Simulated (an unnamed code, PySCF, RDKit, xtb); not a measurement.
# Solving C2H2Ge, step by step, part 2 of 2

Task: start from the formula C2H2Ge, draw up candidate structures, narrow them down in stages, and characterise the one that lies lowest at 298.15 K.

xtb, the unnamed code and PySCF; isolated molecules. Earlier steps stand in the parts before.

## Step 13: Frequencies after a tight-binding relaxation (GFN2-xTB)

Input file start.xyz:

```xyz
5
c733
C     -0.332527     0.371499     0.470917
C      0.371357    -0.695235     0.090882
Ge     1.453951     0.461023     1.189475
H      0.179215    -1.577952    -0.511773
H     -1.344567     0.731334     0.310930
```

Command:

```
xtb start.xyz --gfn 2 --ohess tight
```

What it wrote (excerpt; [...] marks lines left out):

```text
* xtb version 6.7.1
[...]
          :  # basis functions                  20          :
[...]
          :  # electrons                        14          :
[...]
          :  Hamiltonian                  GFN2-xTB          :
[...]
          :  net charge                          0          :
          :  unpaired electrons                  0          :
[...]
   *** convergence criteria satisfied after 14 iterations ***
[...]
   *** GEOMETRY OPTIMIZATION CONVERGED AFTER 5 ITERATIONS ***
[...]
   *** convergence criteria satisfied after 3 iterations ***
[...]
         ::                     SUMMARY                     ::
         :::::::::::::::::::::::::::::::::::::::::::::::::::::
         :: total energy              -7.135668528026 Eh    ::
         :: gradient norm              0.000439803486 Eh/a0 ::
         :: HOMO-LUMO gap              3.026958903186 eV    ::
         ::.................................................::
         :: SCC energy                -7.235862930853 Eh    ::
         :: -> isotropic ES           -0.004214248776 Eh    ::
         :: -> anisotropic ES          0.001476695164 Eh    ::
         :: -> anisotropic XC          0.005221023933 Eh    ::
         :: -> dispersion             -0.002346482290 Eh    ::
         :: repulsion energy           0.100194402827 Eh    ::
         :: add. restraining           0.000000000000 Eh    ::
         :: total charge              -0.000000000000 e     ::
         :::::::::::::::::::::::::::::::::::::::::::::::::::::
[...]
         7        2.0000           -0.3487008              -9.4886 (HOMO)
         8                         -0.2374622              -6.4617 (LUMO)
[...]
     #   Z          covCN         q      C6AA      α(0)
     1   6          2.799    -0.115    30.894     9.106
     2   6          2.799    -0.115    30.894     9.106
     3  32          1.786     0.179   252.517    33.209
     4   1          0.926     0.025     2.654     2.548
     5   1          0.926     0.025     2.654     2.548
[...]
          | TOTAL ENERGY               -7.135668528023 Eh   |
          | TOTAL ENTHALPY             -7.103385859037 Eh   |
          | TOTAL FREE ENERGY          -7.133204046500 Eh   |
          | GRADIENT NORM               0.000439758024 Eh/α |
[...]
```

## Step 14: Electronic excitations (TD-PBE0/def2-SVPD)

An in-house driver calls PySCF's response routines at TD-PBE0/def2-SVPD; it has no typed input.

What it wrote:

```text
coarse grid: 22720 points
cycle   1  E = -2153.6280212004  dE = -3.269e-01  |g| = 4.324e-01  |ddm| = 4.212e+00
cycle   2  E = -2153.5481350105  dE =  7.989e-02  |g| = 6.696e-01  |ddm| = 1.371e+00
cycle   3  E = -2153.6653473705  dE = -1.172e-01  |g| = 7.010e-02  |ddm| = 1.082e+00
cycle   4  E = -2153.6670681278  dE = -1.721e-03  |g| = 1.672e-02  |ddm| = 1.642e-01
cycle   5  E = -2153.6671265455  dE = -5.842e-05  |g| = 3.777e-03  |ddm| = 3.180e-02
cycle   6  E = -2153.6671307602  dE = -4.215e-06  |g| = 4.977e-04  |ddm| = 8.405e-03
final grid: 46200 points
cycle   7  E = -2153.6670980759  dE = -4.673e-08  |g| = 4.262e-04  |ddm| = 2.652e-03
cycle   8  E = -2153.6670980795  dE = -3.586e-09  |g| = 4.539e-04  |ddm| = 2.071e-03
cycle   9  E = -2153.6670981121  dE = -3.254e-08  |g| = 4.196e-05  |ddm| = 7.100e-04
cycle  10  E = -2153.6670981125  dE = -4.165e-10  |g| = 1.759e-05  |ddm| = 7.839e-05
converged SCF energy = -2153.6670981125

Static polarisability (au): isotropic 51.779, principal 38.712 50.804 65.822

Singlet excitations
state   eV       nm        f      main configurations
  1   3.5808    346.2   0.00000   H->L 0.99
  2   4.4359    279.5   0.03835   H-1->L 0.97
  3   4.9371    251.1   0.00932   H->L+1 0.98
  4   5.3908    230.0   0.00000   H-1->L+1 0.98
  5   5.8656    211.4   0.00214   H-2->L 0.62, H->L+2 0.37
  6   6.5278    189.9   0.02766   H-1->L+2 0.78, H-2->L+1 0.17
  7   6.8204    181.8   0.11759   H->L+2 0.46, H-2->L 0.28, H-1->L+4 0.18
  8   6.8271    181.6   0.00119   H->L+4 0.55, H->L+3 0.44

Triplet excitations (Tamm-Dancoff, eV): 3.1901 3.2170 4.2999
```

The roots found:

| excited state | energy (eV) | strength |
| --- | --- | --- |
| 1 | 3.581 | 0.0000 |
| 2 | 4.436 | 0.0384 |
| 3 | 4.937 | 0.0093 |
| 4 | 5.391 | 0.0000 |
| 5 | 5.866 | 0.0021 |
| 6 | 6.528 | 0.0277 |
| 7 | 6.820 | 0.1176 |
| 8 | 6.827 | 0.0012 |

## Step 15: NMR shieldings (GIAO PBE0/pcSseg-1)

An in-house driver calls PySCF's response routines at GIAO PBE0/pcSseg-1; it has no typed input.

What it wrote:

```text
coarse grid: 22720 points
cycle   1  E = -2153.6864701179  dE = -3.736e-01  |g| = 8.491e-01  |ddm| = 2.353e+00
cycle   2  E = -2153.5708539063  dE =  1.156e-01  |g| = 1.012e+00  |ddm| = 1.164e+00
cycle   3  E = -2153.7372859983  dE = -1.664e-01  |g| = 2.001e-01  |ddm| = 1.007e+00
cycle   4  E = -2153.7503287153  dE = -1.304e-02  |g| = 4.982e-02  |ddm| = 2.961e-01
cycle   5  E = -2153.7508758232  dE = -5.471e-04  |g| = 7.987e-03  |ddm| = 4.418e-02
cycle   6  E = -2153.7508878999  dE = -1.208e-05  |g| = 1.504e-03  |ddm| = 1.286e-02
cycle   7  E = -2153.7508885915  dE = -6.916e-07  |g| = 1.484e-04  |ddm| = 2.539e-03
final grid: 46200 points
cycle   8  E = -2153.7508658291  dE = -6.507e-10  |g| = 2.441e-04  |ddm| = 7.558e-04
cycle   9  E = -2153.7508657995  dE =  2.962e-08  |g| = 4.155e-04  |ddm| = 6.846e-04
cycle  10  E = -2153.7508658459  dE = -4.638e-08  |g| = 1.082e-05  |ddm| = 4.325e-04
cycle  11  E = -2153.7508658459  dE = -2.592e-11  |g| = 6.040e-06  |ddm| = 1.795e-05
converged SCF energy = -2153.7508658459

GIAO shielding tensors (ppm)
atom      isotropic    diamagn.    paramagn.     s11        s22        s33       span
  0 C      -26.520     255.741    -282.260   -196.178    -89.523    206.142    402.320
  1 C      -26.520     255.943    -282.463   -196.179    -89.525    206.143    402.322
  2 Ge    1044.858    2755.752   -1710.894   -152.063    561.683   2724.954   2877.016
  3 H       19.953      30.678     -10.725     10.907     24.279     24.672     13.764
  4 H       19.953      30.680     -10.728     10.907     24.279     24.671     13.764
```

Isotropic shieldings (absolute, not shifts):

| atoms | shielding (ppm) |
| --- | --- |
| C1 | -26.5 |
| C2 | -26.5 |
| Ge3 | 1044.9 |
| H4 | 19.95 |
| H5 | 19.95 |

## Step 16: The cation at the same geometry (PBE0/def2-TZVPD)

Input file input.yaml:

```yaml
basis:
  gaussian:
    orbitals: def2-TZVPD
crystal:
  periodic: [false, false, false]
  atoms:
    - symbol: C
      position_ang: [-0.332527, 0.371499, 0.470917]
    - symbol: C
      position_ang: [0.371357, -0.695235, 0.090882]
    - symbol: Ge
      position_ang: [1.453951, 0.461023, 1.189475]
    - symbol: H
      position_ang: [0.179215, -1.577952, -0.511773]
    - symbol: H
      position_ang: [-1.344567, 0.731334, 0.310930]
magnetization:
  spin_polarized: true
  initial_magnetization: 1
total_charge: 1
hamiltonian:
  xc: {name: PBE0}
```

Command:

```
dft run input.yaml --threads 2 --pin off --max-ram 4350MiB --events-out events.jsonl --progress --plain --runs-dir runs
```

What it wrote:

```text
Warning: RAYON_NUM_THREADS=2 ignored (pool sized by the plan → 2); use --threads N
[... 2 set-up lines as earlier in the session ...]
  parameter a = 0.25
  parameter kappa = 0.804
  parameter beta = 0.06672455060314922
  exchange = (1 - a)*pbe_x(kappa = kappa, mu = beta*pi^2/3) + a*exact_x
  correlation = pbe_c(beta = beta)
876 factors; their error is unknown
mean field evaluation 1: about -58582.7915 eV, gradient 6.2e1 eV
mean field evaluation 2: about -58479.6344 eV, gradient 1.3e2 eV
mean field evaluation 4: about -58603.4525 eV, gradient 8.5e0 eV
mean field evaluation 8: about -58603.7551 eV, gradient 1.0e-1 eV
mean field evaluation 16: about -58603.9801 eV, gradient 2.0e-3 eV
mean field evaluation 32: about -58604.4192 eV, gradient 1.3e-2 eV
mean field evaluation 64: about -58604.4192 eV, gradient 2.2e-6 eV
mean field -58604.41916080 eV, -2153.6726806574 hartree, gradient 2.2e-6 eV, S^2 0.754207; 3 other end points of the search recorded, 0 dependent functions left out
reference -58604.41918476 eV, -2153.6726815380 hartree; 23, 22 occupied and 123, 124 virtual orbitals, 876 factors
Total energy: -58604.41918476 eV, -2153.6726815380 hartree
```

Run time: 18 s. Hardware: 2 threads of Arm Neoverse V2, shared host; peak memory 0.51 GiB.

Difference from the parent: 9.16 eV.

## Step 17: The anion at the same geometry (PBE0/def2-TZVPD)

Input file input.yaml:

```yaml
crystal:
  periodic: [false, false, false]
  atoms:
    - {symbol: C, position_ang: [-0.332527, 0.371499, 0.470917]}
    - {symbol: C, position_ang: [0.371357, -0.695235, 0.090882]}
    - {symbol: Ge, position_ang: [1.453951, 0.461023, 1.189475]}
    - {symbol: H, position_ang: [0.179215, -1.577952, -0.511773]}
    - {symbol: H, position_ang: [-1.344567, 0.731334, 0.310930]}
basis:
  gaussian:
    orbitals: def2-TZVPD
hamiltonian:
  xc: {name: PBE0}
total_charge: -1
magnetization:
  spin_polarized: true
  initial_magnetization: 1
scf:
  lower_state_search: "off"
```

Command:

```
dft run input.yaml --threads 2 --pin off --max-ram 4350MiB --events-out events.jsonl --progress --plain --runs-dir runs
```

What it wrote (excerpt; [...] marks lines left out):

```text
Warning: RAYON_NUM_THREADS=2 ignored (pool sized by the plan → 2); use --threads N
[... 2 set-up lines as earlier in the session ...]
[...]
876 factors; their error is unknown
[...]
mean field -58613.35831466 eV, -2154.0011885026 hartree, gradient 2.8e-6 eV, S^2 0.755976; 0 other end points of the search recorded, 0 dependent functions left out
reference -58613.35834280 eV, -2154.0011895366 hartree; 24, 23 occupied and 122, 123 virtual orbitals, 876 factors
Total energy: -58613.35834280 eV, -2154.0011895366 hartree
Checks for a lower state left out: stability, starts, cluster_reference, orbital_swaps, neighbouring_geometries, increment
```

Run time: 2.6 s. Hardware: 2 threads of Arm Neoverse V2, shared host.

Parent less the species with the added electron: -0.22 eV. The extra electron isn't bound at this geometry, so the number measures the basis, not the molecule.

## Step 18: The triplet at the same geometry (PBE0/def2-TZVPD)

input.yaml: that of step 17 with these lines changed.

```diff
@@ -9,11 +9,5 @@
 basis:
-  gaussian:
-    orbitals: def2-TZVPD
-hamiltonian:
-  xc: {name: PBE0}
-total_charge: -1
-magnetization:
-  spin_polarized: true
-  initial_magnetization: 1
-scf:
-  lower_state_search: "off"
+  gaussian: {orbitals: def2-TZVPD}
+total_charge: 0
+hamiltonian: {xc: {name: PBE0}}
+magnetization: {spin_polarized: true, initial_magnetization: 2}
```

Command:

```
dft run input.yaml --threads 2 --pin off --max-ram 4350MiB --events-out events.jsonl --progress --plain --runs-dir runs
```

What it wrote (excerpt; [...] marks lines left out):

```text
Warning: RAYON_NUM_THREADS=2 ignored (pool sized by the plan → 2); use --threads N
[... 2 set-up lines as earlier in the session ...]
[...]
876 factors; their error is unknown
[...]
mean field -58610.41200195 eV, -2153.8929135076 hartree, gradient 9.5e-6 eV, S^2 2.022853; 12 other end points of the search recorded, 0 dependent functions left out
reference -58610.41202876 eV, -2153.8929144929 hartree; 24, 22 occupied and 122, 124 virtual orbitals, 876 factors
Total energy: -58610.41202876 eV, -2153.8929144929 hartree
```

Wall time 35 s (2 threads of Arm Neoverse V2, shared host); peak memory 0.5 GiB.

It lies 3.16 eV above the singlet.

## Step 19: Stability of the closed-shell solution (PBE0/def2-SVP)

Input file run.py:

```python
# [CH]1=[Ge]=[CH]1
from pyscf import gto, dft

molecule = gto.M(
    atom='''
C       -0.332527       0.371499       0.470917
C        0.371357      -0.695235       0.090882
Ge       1.453951       0.461023       1.189475
H        0.179215      -1.577952      -0.511773
H       -1.344567       0.731334       0.310930
''',
    max_memory=3100,
    spin=0,
    charge=0,
    basis='def2-svp',
    verbose=3,
)

ks = dft.RKS(molecule, xc='pbe0')
ks = ks.density_fit(auxbasis='def2-universal-jkfit')
ks.max_cycle = 100
ks.grids.level = 3
ks.kernel()
if not ks.converged:
    ks = ks.newton().run(ks.mo_coeff, ks.mo_occ)

e_tot = ks.e_tot
print('E(%s) = %.9f' % ('PBE0', e_tot))
mo_i, mo_e, stable_i, stable_e = ks.stability(internal=True, external=True, return_status=True)
print('stable: internal', stable_i, 'external', stable_e)
```

Command:

```
OMP_NUM_THREADS=2 python run.py
```

What it wrote:

```text
converged SCF energy = -2153.66373306991
E(PBE0) = -2153.663733070
<class 'pyscf.df.df_jk.DFRKS'> wavefunction is stable in the internal stability analysis
<class 'pyscf.df.df_jk.DFRKS'> wavefunction is stable in the real -> complex stability analysis
<class 'pyscf.df.df_jk.DFRKS'> wavefunction is stable in the RHF/RKS -> UHF/UKS stability analysis
stable: internal True external True
```

## Step 20: Summary of results

What follows sums up all 2 parts.

```
                                                      quantity                                                                    value
                                        lowest structure found                                           [CH]1[CH][Ge]1 ‡, singlet, C2v
                                                 next finalist                           C=[C]=[Ge], singlet, 13.4 kcal/mol higher in G
                     share at equilibrium, among the finalists                                                                  100.0 %
                                                        funnel  19 starts, 11 minima at GFN2-xTB, 7 screening runs, 3 relaxed, 3 ranked
harmonic wavenumbers, lowest and highest (r2SCAN-D4/def2-TZVP)                                                        603 and 3165 cm⁻¹
                           rotational constants, same geometry                                               1.133, 0.2482, 0.2036 cm⁻¹
                               dipole moment (PBE0/def2-TZVPD)                                                                   0.64 D
                                 HOMO energy (PBE0/def2-TZVPD)                                                                 -6.88 eV
                                 LUMO energy (PBE0/def2-TZVPD)                                                                 -1.65 eV
                               HOMO–LUMO gap (PBE0/def2-TZVPD)                                                                  5.23 eV
                         lowest excitation (TD-PBE0/def2-SVPD)                                                      3.58 eV (f = 0.000)
                  strongest of the states computed, same level                                                      6.82 eV (f = 0.118)
           lowest triplet excitation, same level, Tamm-Dancoff                                                                  3.19 eV
                                    vertical ionisation energy                                                                  9.16 eV
                                    vertical electron affinity                       -0.22 eV (unbound: the value depends on the basis)
                                 vertical triplet less singlet                                                                 +3.16 eV
```

**Reading.** The search ends on `[CH]1[CH][Ge]1` ‡. The margin of 13.4 kcal/mol over the next finalist is beyond the usual error of the last level; it says nothing of structures that weren't ranked. GFN2-xTB, HF/STO-3G, r2SCAN-D4/def2-SVP, r2SCAN-D4/def2-TZVP, HF/def2-TZVPP and MP2/def2-TZVPP already put its bonding pattern lowest among the structures in one piece. The search is not exhaustive (a finite list of starts, one conformer a finalist), so a lower isomer can't be ruled out.

‡ marks the bonded skeleton alone, with all bonds drawn single: no Lewis structure was assigned that passes a check against the bond lengths.
